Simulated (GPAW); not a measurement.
The system is CaCuH2.

```xyz
4
Lattice="1.9452 1.1231 4.3574 -1.9452 1.1231 4.3574 0.0000 -2.2462 4.3574" Properties=species:S:1:pos:R:3 pbc="T T T"
Ca    0.0000    0.0000    6.5361
Cu    0.0000    0.0000    0.0000
H     0.0000    0.0000   11.5271
H     0.0000    0.0000    1.5450
```

The cell was built by a generator and needn't be a form met in nature.

```yaml
Program: GPAW 26.7.0
Task: relaxation of cell and atoms
Functional: PBE
Dispersion: D3(BJ)
Potentials_or_basis: GPAW PAW data sets (gpaw-data 1.2.1)
Cutoff: 600 eV
Basis: pw
k_mesh: 6 × 6 × 6
Occupations: fermi-dirac, width 0.05 eV
Spin: no spin polarisation
```

At the start: pressure -1.9 GPa; volume 14.28 Å³/atom.

Question: How do energy, volume and symmetry change on relaxing?

Answer: Over 5 steps the energy falls by 4.4 meV/atom and the volume is 13.58 Å³/atom (-4.9 %); space group R-3m (No. 166, to 0.05 Å).

Step by step:
| step | energy change (eV) | largest force (eV/Å) | pressure (GPa) | volume (Å³) |
| --- | --- | --- | --- | --- |
| 1 | 0.0000 | 0.0896 | -1.87 | 57.12 |
| 2 | -0.0013 | 0.0820 | -1.82 | 57.01 |
| 3 | -0.0170 | 0.0867 | -0.34 | 54.40 |
| 4 | -0.0173 | 0.0688 | -0.32 | 54.42 |
| 5 | -0.0177 | 0.0029 | -0.05 | 54.30 |

Final structure:
```
Ca Cu H
1.0
     1.91109    1.10337    4.29219
    -1.91109    1.10337    4.29219
     0.00000   -2.20673    4.29219
Ca Cu H
1 1 2
Cartesian
  0.0000 0.0000 6.4383
  0.0000 0.0000 0.0000
  0.0000 0.0000 11.3288
  0.0000 0.0000 1.5477
```

Caveat: with this Cu data set, volumes or pressures lay over 1.5 % or 2 GPa off other programs in two to four cells of ten; the real-space grid changes only in steps as the cell moves; pairwise dispersion overbinds metals, which lowers pressure and volume.

The PBE+D3(BJ) cell relaxation behind this (4 atoms in its input) took 3.1 min of wall time on one thread of Arm Neoverse V1. The host was shared, so the time is rough.
